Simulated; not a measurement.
# Pd3ICl: what a guessed cell relaxes into, part 2 of 3

Where does this trial cell of Pd3ICl go when cell and atoms are let free?

DFT PBE, scalar-relativistic, plane waves, PAW. Earlier steps stand in the parts before.

## (4) Coarse relaxation

input.yaml

```yaml
crystal:
  lattice:
    - [4.58323717, 0.0, 0.0]
    - [0.0, 4.58323717, 0.0]
    - [0.0, 0.0, 4.58323717]
  atoms:
    - { symbol: Pd, position: [0.5, 0.5, 0.0] }
    - { symbol: Pd, position: [0.0, 0.5, 0.5] }
    - { symbol: Pd, position: [0.5, 0.0, 0.5] }
    - { symbol: I, position: [0.5, 0.5, 0.5] }
    - { symbol: Cl, position: [0.0, 0.0, 0.0] }
basis:
  ecutwfc: 420
kpoints:
  mp_grid: { grid: [4, 4, 4] }
hamiltonian:
  xc: pbe
scf:
  occupations: { method: gaussian, width: 0.1 }
  lower_state_search: "off"
output:
  forces: true
  stress: true
  eigenvalues: true
relax:
  adjacent_minimum: "off"
  f_tol: 0.04
  max_steps: 70
  cell: { stress_tol: 0.4 }
```

Command:

```bash
dft run input.yaml --threads 1 --pin off --max-ram 2048MiB --backend cpu --events-out ev --progress --plain --runs-dir out
```

What it wrote:

```text
Warning: RAYON_NUM_THREADS=1 ignored (pool sized by the plan → 1); use --threads N
Engine: dft, aarch64-unknown-linux-gnu
Pseudopotentials: kind: paw
Pseudopotential: Pd, paw, valence charge 18, recommended cutoff 420 eV (normal), Pd.paw
Pseudopotential: I, paw, valence charge 17, recommended cutoff 420 eV (normal), I.paw
Pseudopotential: Cl, paw, valence charge 7, recommended cutoff 420 eV (normal), Cl.paw
Functional definition: PBE
  parameter kappa = 0.804
  parameter beta = 0.06672455060314922
  exchange = pbe_x(kappa = kappa, mu = beta*pi^2/3)
  correlation = pbe_c(beta = beta)
Crystal: 5 atoms, lattice volume = 96.276 Å³
Basis set: ecut = 420 eV, 1863 PW (Γ), exchange–correlation on 64×64×64 points (8 copies of the dense FFT grid, shifted against one another)
Bands: 47, of which v1, the nominal top of the filled ones, is band 39 counted from 1 (38 counted from 0)
Symmetry: 48 space group operations
Space group: Pm-3m (ITA 221), of the structure as read, at distance tolerance 4.6e-5 Å
k-points: 10 of 64
Non-local potential: Pd, projectors of the file, l = 0: 2, l = 1: 2, l = 2: 2, l = 3: 1
Non-local potential: I, projectors of the file, l = 0: 2, l = 1: 2, l = 2: 2, l = 3: 2
Non-local potential: Cl, projectors of the file, l = 0: 2, l = 1: 2, l = 2: 2
PAW form: soft (Blöchl's): semilocal exchange-correlation on the pseudo side does not see the compensation charge
PAW one-centre angular grid: Pd, 590 points (default); XC on 64 Gauss nodes
PAW one-centre angular grid: I, 590 points (default); XC on 64 Gauss nodes
PAW one-centre angular grid: Cl, 110 points (default); XC on 64 Gauss nodes
Initial density: superposition of atomic densities (neutral atoms: chi_scale 0, normalization atom), corrected by the library's trained network
Initial wavefunctions: pseudopotential atomic-orbital guess
Functional: x = pbe(κ = 0.804, μ = 0.2195149727645171), c = pbe(β = 0.06672455060314922)
SCF iter   1: F=—  HF=-29505.590366 eV  |F-HF|=—  |Δ(HF+E_count)|=         —  Δρ=6.65e-3  dr2=1.97e-2  ethr=1.77e-3  ⟨swp⟩=6.6  Hψ=2090  notcnv=0  defer=4
preconditioner: auto → LDOS  [insulator: Δε(μ)=0.101 eV  Ē_g=9.567 eV  σ=0.100 eV  W_gap=0.51  n_scr=26 (ndim 8)  ℏωp=25.1 eV  f_vac=0.012  D(μ)=4.23/eV (n_scr^D=32)  ε∞_Penn≈7.9  β→1.0]
SCF iter   2: F=—  HF=-29505.589527 eV  |F-HF|=—  |Δ(HF+E_count)|=   8.39e-4  Δρ=1.87e-3  dr2=3.84e-3  ethr=2.52e-5  ⟨swp⟩=2.2  Hψ=808  notcnv=0  defer=9
preconditioner: auto → Resta (q_TF=auto, 2.634 Å⁻¹)  ε∞=7.9  [insulator: Δε(μ)=0.104 eV  Ē_g=9.559 eV  σ=0.100 eV  W_gap=0.52  n_scr=26 (ndim 8)  ℏωp=25.1 eV  f_vac=0.008  D(μ)=4.28/eV (n_scr^D=32)  ε∞_Penn≈7.9  β→0.5]
SCF iter   3: F=—  HF=-29505.589048 eV  |F-HF|=—  |Δ(HF+E_count)|=   4.79e-4  Δρ=1.19e-3  dr2=1.35e-3  ethr=4.92e-6  ⟨swp⟩=2.1  Hψ=786  notcnv=0  defer=9
SCF iter   4: F=—  HF=-29505.588841 eV  |F-HF|=—  |Δ(HF+E_count)|=   2.08e-4  Δρ=4.76e-4  dr2=2.07e-4  ethr=1.72e-6  ⟨swp⟩=2.3  Hψ=587  notcnv=0  defer=9
SCF iter   5: F=—  HF=-29505.588816 eV  |F-HF|=—  |Δ(HF+E_count)|=   2.43e-5  Δρ=1.33e-4  dr2=1.50e-5  ethr=2.65e-7  ⟨swp⟩=2.4  Hψ=716  notcnv=0  defer=9
SCF iter   6: F=—  HF=-29505.588858 eV  |F-HF|=—  |Δ(HF+E_count)|=   4.14e-5  Δρ=1.81e-5  dr2=2.52e-7  ethr=1.92e-8  ⟨swp⟩=2.8  Hψ=842  notcnv=0  defer=9
SCF iter   7: F=-29505.588858 eV  HF=-29505.588858 eV  |F-HF|=1.16e-10  |Δ(HF+E_count)|=   7.81e-8  Δρ=2.27e-6  dr2=7.10e-9  ethr=1.28e-10  ⟨swp⟩=10.7  Hψ=2194  notcnv=0
SCF 1 converged in 7 iterations: F = -29505.588858 eV  dr2 = 7.10e-9
relax step   1: F+E_penalty+E_count = -29505.58885772 eV  Δ(F+E_penalty+E_count) = +0.000e0 eV  max|allowed force component| = 7.421e-29 eV/Å  Δτ_max = 0.0000 Å  P = +35.104 GPa  Ω = 96.276 Å³  (7 SCF iters, dr2 threshold 1.00e-7 eV, accepted)
Crystal: 5 atoms, lattice volume = 111.054 Å³
Basis set: ecut = 420 eV, 2109 PW (Γ), exchange–correlation on 64×64×64 points (8 copies of the dense FFT grid, shifted against one another)
Initial density: handed on by an earlier stage of this run
Initial wavefunctions: those handed on with the density
iter 1 solved again at ethr=8.05e-5 eV; its pass at ethr=3.10e-3 eV (dr2=6.28e-2 eV) is discarded
SCF iter   1: F=—  HF=-29507.668770 eV  |F-HF|=—  |Δ(HF+E_count)|=         —  Δρ=6.80e-3  dr2=6.38e-2  ethr=8.05e-5  ⟨swp⟩=2.1  Hψ=2667  notcnv=0
preconditioner: auto → LDOS  [insulator: Δε(μ)=0.201 eV  Ē_g=8.600 eV  σ=0.100 eV  W_gap=0.66  n_scr=26 (ndim 8)  ℏωp=23.4 eV  f_vac=0.020  D(μ)=5.97/eV (n_scr^D=56)  ε∞_Penn≈8.4  β→1.0]
SCF iter   2: F=—  HF=-29507.656413 eV  |F-HF|=—  |Δ(HF+E_count)|=   1.24e-2  Δρ=2.43e-3  dr2=7.24e-3  ethr=8.05e-5  ⟨swp⟩=2.6  Hψ=756  notcnv=0
SCF iter   3: F=—  HF=-29507.656330 eV  |F-HF|=—  |Δ(HF+E_count)|=   8.23e-5  Δρ=1.49e-3  dr2=3.24e-3  ethr=9.28e-6  ⟨swp⟩=2.6  Hψ=771  notcnv=0
SCF iter   4: F=—  HF=-29507.655521 eV  |F-HF|=—  |Δ(HF+E_count)|=   8.09e-4  Δρ=4.32e-4  dr2=1.77e-4  ethr=4.15e-6  ⟨swp⟩=2.1  Hψ=723  notcnv=0
SCF iter   5: F=—  HF=-29507.655306 eV  |F-HF|=—  |Δ(HF+E_count)|=   2.15e-4  Δρ=1.39e-4  dr2=2.38e-5  ethr=2.26e-7  ⟨swp⟩=2.0  Hψ=804  notcnv=0
SCF iter   6: F=—  HF=-29507.655306 eV  |F-HF|=—  |Δ(HF+E_count)|=   3.51e-7  Δρ=3.69e-5  dr2=3.10e-6  ethr=3.05e-8  ⟨swp⟩=2.4  Hψ=753  notcnv=0
SCF iter   7: F=—  HF=-29507.655305 eV  |F-HF|=—  |Δ(HF+E_count)|=   5.12e-7  Δρ=1.57e-5  dr2=7.31e-7  ethr=6.41e-10  ⟨swp⟩=8.0  Hψ=2109  notcnv=0
SCF iter   8: F=-29507.655305 eV  HF=-29507.655305 eV  |F-HF|=4.33e-8  |Δ(HF+E_count)|=   1.55e-7  Δρ=5.06e-6  dr2=5.43e-8  ethr=6.41e-10  ⟨swp⟩=4.8  Hψ=1522  notcnv=0
SCF 2 converged in 8 iterations: F = -29507.655305 eV  dr2 = 5.43e-8
relax step   2: F+E_penalty+E_count = -29507.65530509 eV  Δ(F+E_penalty+E_count) = -2.066e0 eV  max|allowed force component| = 2.247e-29 eV/Å  Δτ_max = 0.0000 Å  P = +12.578 GPa  Ω = 111.054 Å³  energy of the carried Pulay correction = -4.913e-3 eV  (8 SCF iters, dr2 threshold 5.00e-7 eV, accepted)
Crystal: 5 atoms, lattice volume = 121.434 Å³
Basis set: ecut = 420 eV, 2373 PW (Γ), exchange–correlation on 64×64×64 points (8 copies of the dense FFT grid, shifted against one another)
iter 1 solved again at ethr=2.94e-5 eV; its pass at ethr=3.10e-3 eV (dr2=2.29e-2 eV) is discarded
SCF iter   1: F=—  HF=-29508.174169 eV  |F-HF|=—  |Δ(HF+E_count)|=         —  Δρ=4.21e-3  dr2=2.59e-2  ethr=2.94e-5  ⟨swp⟩=2.1  Hψ=2464  notcnv=0
preconditioner: auto → LDOS  [insulator: Δε(μ)=0.181 eV  Ē_g=8.080 eV  σ=0.100 eV  W_gap=0.59  n_scr=26 (ndim 8)  ℏωp=22.4 eV  f_vac=0.030  D(μ)=6.02/eV (n_scr^D=56)  ε∞_Penn≈8.7  β→1.0]
SCF iter   2: F=—  HF=-29508.168762 eV  |F-HF|=—  |Δ(HF+E_count)|=   5.41e-3  Δρ=1.49e-3  dr2=2.39e-3  ethr=2.94e-5  ⟨swp⟩=2.0  Hψ=635  notcnv=0
SCF iter   3: F=—  HF=-29508.169259 eV  |F-HF|=—  |Δ(HF+E_count)|=   4.97e-4  Δρ=1.06e-3  dr2=1.61e-3  ethr=3.06e-6  ⟨swp⟩=2.1  Hψ=716  notcnv=0
SCF iter   4: F=—  HF=-29508.168902 eV  |F-HF|=—  |Δ(HF+E_count)|=   3.58e-4  Δρ=2.63e-4  dr2=1.07e-4  ethr=2.07e-6  ⟨swp⟩=2.0  Hψ=630  notcnv=0
SCF iter   5: F=—  HF=-29508.168518 eV  |F-HF|=—  |Δ(HF+E_count)|=   3.84e-4  Δρ=6.83e-5  dr2=5.95e-6  ethr=1.37e-7  ⟨swp⟩=2.2  Hψ=713  notcnv=0
SCF iter   6: F=-29508.168518 eV  HF=-29508.168518 eV  |F-HF|=3.64e-7  |Δ(HF+E_count)|=   2.65e-8  Δρ=1.59e-5  dr2=4.15e-7  ethr=6.41e-10  ⟨swp⟩=6.3  Hψ=2476  notcnv=0
SCF 3 converged in 6 iterations: F = -29508.168518 eV  dr2 = 4.15e-7
relax step   3: F+E_penalty+E_count = -29508.16851761 eV  Δ(F+E_penalty+E_count) = -5.132e-1 eV  max|allowed force component| = 3.957e-29 eV/Å  Δτ_max = 0.0000 Å  P = +4.011 GPa  Ω = 121.434 Å³  energy of the carried Pulay correction = -7.968e-3 eV  (6 SCF iters, dr2 threshold 5.00e-7 eV, accepted)
[... 11 lines left out ...]
relax step   4: F+E_penalty+E_count = -29508.24957041 eV  Δ(F+E_penalty+E_count) = -8.105e-2 eV  max|allowed force component| = 2.046e-29 eV/Å  Δτ_max = 0.0000 Å  P = +0.321 GPa  Ω = 127.767 Å³  energy of the carried Pulay correction = -9.695e-3 eV  (6 SCF iters, dr2 threshold 5.00e-7 eV, accepted)
[... 12 lines left out ...]
relax step   5: F+E_penalty+E_count = -29508.28564705 eV  Δ(F+E_penalty+E_count) = -3.608e-2 eV  max|allowed force component| = 1.244e-29 eV/Å  Δτ_max = 0.0000 Å  P = +1.018 GPa  Ω = 127.767 Å³  stress off target by 1.02e0 GPa  SCF on the basis re-selected at this cell (its energy is not comparable with the rows above)  (7 SCF iters)
[... 10 lines left out ...]
relax step   6: F+E_penalty+E_count = -29508.29270359 eV  Δ(F+E_penalty+E_count) = -7.057e-3 eV  max|allowed force component| = 7.442e-30 eV/Å  Δτ_max = 0.0000 Å  P = +0.150 GPa  Ω = 129.865 Å³  energy of the carried Pulay correction = -4.880e-4 eV  (5 SCF iters, dr2 threshold 5.00e-7 eV, accepted)
iter 1 solved again at ethr=1.88e-7 eV; its pass at ethr=3.10e-3 eV (dr2=1.47e-4 eV) is discarded
SCF iter   1: F=—  HF=-29508.291321 eV  |F-HF|=—  |Δ(HF+E_count)|=         —  Δρ=2.44e-4  dr2=2.00e-6  ethr=1.88e-7  ⟨swp⟩=3.3  Hψ=3265  notcnv=0
preconditioner: auto → LDOS  [insulator: Δε(μ)=0.162 eV  Ē_g=7.700 eV  σ=0.100 eV  W_gap=0.55  n_scr=32 (ndim 8)  ℏωp=21.6 eV  f_vac=0.048  D(μ)=6.09/eV (n_scr^D=56)  ε∞_Penn≈8.9  β→1.0]
SCF iter   2: F=—  HF=-29508.293084 eV  |F-HF|=—  |Δ(HF+E_count)|=   1.76e-3  Δρ=9.94e-6  dr2=2.33e-7  ethr=2.56e-9  ⟨swp⟩=2.2  Hψ=694  notcnv=0
SCF iter   3: F=—  HF=-29508.293084 eV  |F-HF|=—  |Δ(HF+E_count)|=   1.06e-8  Δρ=4.68e-6  dr2=4.51e-8  ethr=2.99e-10  ⟨swp⟩=2.0  Hψ=659  notcnv=0
SCF iter   4: F=—  HF=-29508.293084 eV  |F-HF|=—  |Δ(HF+E_count)|=   4.29e-9  Δρ=2.60e-6  dr2=7.99e-9  ethr=5.79e-11  ⟨swp⟩=2.0  Hψ=629  notcnv=0
SCF iter   5: F=-29508.293084 eV  HF=-29508.293084 eV  |F-HF|=6.98e-10  |Δ(HF+E_count)|=   1.02e-9  Δρ=1.13e-6  dr2=1.98e-9  ethr=4.10e-12  ⟨swp⟩=7.1  Hψ=2014  notcnv=0
SCF 7 converged in 5 iterations: F = -29508.293084 eV  dr2 = 1.98e-9
relax step   7: F+E_penalty+E_count = -29508.29308410 eV  Δ(F+E_penalty+E_count) = -3.805e-4 eV  max|allowed force component| = 1.877e-29 eV/Å  Δτ_max = 0.0000 Å  P = +0.140 GPa  Ω = 129.865 Å³  stress off target by 1.40e-1 GPa  SCF on the basis re-selected at this cell (its energy is not comparable with the rows above)  (5 SCF iters)
basis re-selected at this cell: Δ(F+E_penalty+E_count) = -3.805e-4 eV, ΔP = -0.010 GPa vs the last step (what re-selecting the basis moved, of the pressure what is left beyond the Pulay correction that the steps carried, after the strain that the cell walked since its last selection, with what the two solves' SCF thresholds leave and, on support functions, any second-order correction that the steps lacked; it is no measure of the basis error at this ecutwfc). This SCF's stress stands 1.40e-1 GPa from its target on what of the cell is left free (relax.cell.stress_tol is 4.00e-1 GPa) and its largest allowed force component is 1.88e-29 eV/Å (relax.f_tol is 4.00e-2 eV/Å): within both
SCF converged after 5 iterations
Free energy (F): -29508.293084 eV
Harris-Foulkes:  -29508.293084 eV  (|F-HF|=6.98e-10)
Internal energy: -29508.262652 eV  (E = F + TS)
E sigma→0 (E₀):  -29508.277868 eV
Entropy (-TS):   -0.030432 eV (-6.086 meV/atom)
Fermi energy:    8.294465 eV
--- Per-component energies (eV) ---
  E_band       = -1344.866774
  E_kinetic    = 1896.212093
  E_local      = -11435.537585  (includes V_loc(G=0)·N_el)
  E_nonlocal   = 601.294116
  E_hartree    = 4942.511181
  E_xc         = -734.622762
  E_vxc        = -876.473578  (∫ρ·V_xc dr)
  E_paw        = -16735.731661  (= ΣΔE_a)
  E_vpaw       = -1415.379957  (= ΣTr[D̂ρ^β])
  E_aug_tail   = 0.000713  (compensation charges beyond the density's cutoff)
  E_ewald      = -8042.388748
  E_smearing   = -0.030432  (= −TS)
  E_closure    = 0.000000  (closes the sum)
  Σ components = -29508.293084   (vs F -29508.293084, Δ=0.00e0)
--- Forces (eV/Å), atoms counted from 1 ---
  atom   1  Pd    -0.00000000    -0.00000000    -0.00000000
  atom   2  Pd    -0.00000000    -0.00000000    -0.00000000
  atom   3  Pd     0.00000000    -0.00000000     0.00000000
  atom   4  I     -0.00000000     0.00000000    -0.00000000
  atom   5  Cl     0.00000000     0.00000000     0.00000000
  max |Σ_I F_I| component: 1.24e-29 eV/Å
--- Stress (GPa, compression-positive) ---
        0.140158       0.000000       0.000000
        0.000000       0.140158      -0.000000
        0.000000      -0.000000       0.140158
  P = ⅓ Tr σ = 0.1402 GPa (1.402 kbar)
--- Band table (eV; the first three rows and the last of 10) ---
  k-point 0: bands = ["-74.8940", "-74.8929", "-74.8929", "-41.1551", "-41.1551", "-41.1551", "-40.4619", "-40.4619", "-40.4619", "-40.4605", "-40.4605", "-40.4605", "-38.5739", "-38.5739", "-38.5481", "-38.5481", "-38.5481", "-6.9303", "-5.1998", "3.7702", "3.7702", "3.7702", "5.5600", "5.5600", "5.5600", "5.9387", "5.9387", "6.5586", "6.6343", "6.6343", "6.6343", "6.7036", "6.7036", "7.2009", "7.2009", "7.2009", "7.2963", "7.2963", "7.2963", "7.7319", "10.1301", "11.3253", "11.3253", "15.8818", "15.8818", "15.8818", "16.4597"]
  k-point 1: bands = ["-74.8938", "-74.8930", "-74.8929", "-41.1639", "-41.1551", "-41.1551", "-40.4619", "-40.4619", "-40.4619", "-40.4608", "-40.4608", "-40.4605", "-38.5739", "-38.5632", "-38.5481", "-38.5476", "-38.5476", "-6.8147", "-5.1984", "2.5249", "3.5701", "3.5701", "5.5828", "5.7558", "5.7558", "5.7794", "5.9448", "6.5839", "6.5839", "6.7853", "6.8483", "6.8500", "7.2011", "7.2427", "7.2427", "7.2652", "7.3156", "7.5201", "7.5201", "7.6260", "10.6712", "11.4160", "12.0910", "15.1270", "15.2713", "15.2713", "15.5532"]
  k-point 2: bands = ["-74.8936", "-74.8932", "-74.8929", "-41.1725", "-41.1551", "-41.1551", "-40.4620", "-40.4619", "-40.4619", "-40.4612", "-40.4612", "-40.4605", "-38.5739", "-38.5527", "-38.5481", "-38.5471", "-38.5471", "-6.6900", "-5.1987", "1.7158", "3.4095", "3.4095", "5.4773", "5.6066", "5.8505", "5.8505", "5.9506", "6.6213", "6.6213", "6.9378", "7.0688", "7.1666", "7.2012", "7.2333", "7.3120", "7.3120", "7.4455", "7.5381", "7.7049", "7.7049", "10.8422", "11.5383", "13.7226", "14.2967", "14.6654", "14.6654", "15.1467"]
  k-point 9: bands = ["-74.8932", "-74.8932", "-74.8932", "-41.1734", "-41.1734", "-41.1708", "-40.4677", "-40.4677", "-40.4677", "-40.4561", "-40.4561", "-40.4561", "-38.5462", "-38.5462", "-38.5462", "-38.5421", "-38.5421", "-6.1793", "-5.1787", "1.4395", "1.4395", "1.4395", "6.1627", "6.1627", "6.1627", "6.2547", "6.2547", "6.2547", "6.4547", "6.4547", "6.4547", "6.8367", "7.4624", "7.4624", "7.5032", "7.5032", "7.5032", "8.7490", "8.7490", "8.7490", "11.8792", "11.8792", "11.8792", "15.2763", "15.2763", "15.2763", "16.1126"]
--- Relaxed structure (5 steps of the walk, 5 accepted, 2 SCFs on fresh bases) ---
  F+E_penalty+E_count = -29508.29308410 eV   max|allowed force component| = 1.877e-29 eV/Å   (the final SCF, on the basis selected at the relaxed cell)
  cell:  # Å, volume = 129.8645 Å³
    - [5.064036665962111, 2.4425205284286037e-33, 4.493836536903548e-34]
    - [1.928939209925341e-33, 5.064036665962111, 2.5679065925163143e-34]
    - [4.493836536903548e-34, 2.5679065925163143e-34, 5.064036665962111]
  atoms:
    - { symbol: Pd, position: [0.5, 0.5, -4.158345081177707e-37] }
    - { symbol: Pd, position: [-6.86674089027274e-36, 0.5, 0.5] }
    - { symbol: Pd, position: [0.5, 5.033786150561903e-37, 0.5] }
    - { symbol: I, position: [0.5, 0.5, 0.5] }
    - { symbol: Cl, position: [4.541350549145408e-36, -2.6263232089238796e-37, 1.3076900978661097e-36] }
```

It took 26 s on 1 thread of Arm Neoverse V1, shared host; peak memory 0.4 GiB.

Relaxation path:

```csv
step,energy from step 1 (eV/cell),largest force component (eV/Å),pressure (GPa),volume (Å³)
1,0.0000,0.0000,35.10,96.28
2,-2.0664,0.0000,12.58,111.05
3,-2.5797,0.0000,4.01,121.43
4,-2.6607,0.0000,0.32,127.77
5,-2.6968,0.0000,1.02,127.77
6,-2.7038,0.0000,0.15,129.86
7,-2.7042,0.0000,0.14,129.86
```

Step 1 is the start. Steps 5, 7 each repeat the geometry before them on a plane-wave basis chosen anew, so the energy can jump there without any move.

|  | before | after | change |
| --- | --- | --- | --- |
| a (Å) | 4.583 | 5.064 | +10.5 % |
| b (Å) | 4.583 | 5.064 | +10.5 % |
| c (Å) | 4.583 | 5.064 | +10.5 % |
| volume (Å³/atom) | 19.26 | 25.97 | +34.9 % |
| shortest distance (Å) | 2.292 | 2.532 | +10.5 % |
| space group (0.01 Å) | Pm-3m | Pm-3m | same |

The run keeps the 48 symmetry operations of the start, so it could not have lowered the symmetry.

## (5) Spin check on a coarse mesh

input.yaml

```yaml
crystal:
  lattice:
    - [5.064036666, 0.0, 0.0]
    - [0.0, 5.064036666, 0.0]
    - [0.0, 0.0, 5.064036666]
  atoms:
    - { symbol: Pd, position: [0.5, 0.5, 0.0], spin: 1.0 }
    - { symbol: Pd, position: [0.0, 0.5, 0.5], spin: 1.0 }
    - { symbol: Pd, position: [0.5, 0.0, 0.5], spin: 1.0 }
    - { symbol: I, position: [0.5, 0.5, 0.5] }
    - { symbol: Cl, position: [0.0, 0.0, 0.0] }
basis:
  ecutwfc: 420
kpoints:
  mp_grid: { grid: [4, 4, 4] }
hamiltonian:
  xc: pbe
scf:
  occupations: { method: gaussian, width: 0.1 }
  lower_state_search: "off"
output:
  forces: true
  stress: true
  eigenvalues: true
  populations: true
magnetization:
  spin_polarized: true
```

Command:

```bash
dft run input.yaml --threads 1 --pin off --max-ram 2048MiB --backend cpu --events-out ev --progress --plain --runs-dir out
```

What it wrote, cut to the lines that bear on the results:

```text
[...]
SCF converged after 16 iterations
Magnetization: -0.0000 μB (39.0000 up, 39.0000 down)
Absolute magnetization: 0.0000 μB (∫|ρ↑−ρ↓|, with the PAW one-centre terms)
Spin contamination: 0.0000 ħ² per cell (⟨S²⟩ above its minimum at these occupations)
[...]
        0.000000       0.140153       0.000000
        0.000000       0.000000       0.140153
  P = ⅓ Tr σ = 0.1402 GPa (1.402 kbar)
--- Band table (eV; the first three rows and the last of 20) ---
[...]
--- Löwdin populations: 5 sites ---
  site symbol       q [e]    m [muB]
     0     Pd     17.4760    -0.0000
     1     Pd     17.4760    -0.0000
     2     Pd     17.4760    -0.0000
     3      I     17.2461    -0.0000
     4     Cl      7.6570    -0.0000
  spilling = 0.008574 (of n_electrons = 78.000000)
```

It took 15 s on 1 thread of Arm Neoverse V1, shared host; peak memory 0.43 GiB.

Site by site:

```
atom  Löwdin electrons
 Pd1             17.48
 Pd2             17.48
 Pd3             17.48
  I4             17.25
 Cl5              7.66
```

The Löwdin counts miss 0.67 of the 78 electrons, which the atomic orbitals do not span, so they are no charges.

The same cell is solved with trial moments on Pd. The largest site moment that stays is 0.00 μB and the cell's total 0.00 μB. The workflow keeps spin only above 0.25 μB on a site, so the next run goes without spin.

[end of part 2 of 3]
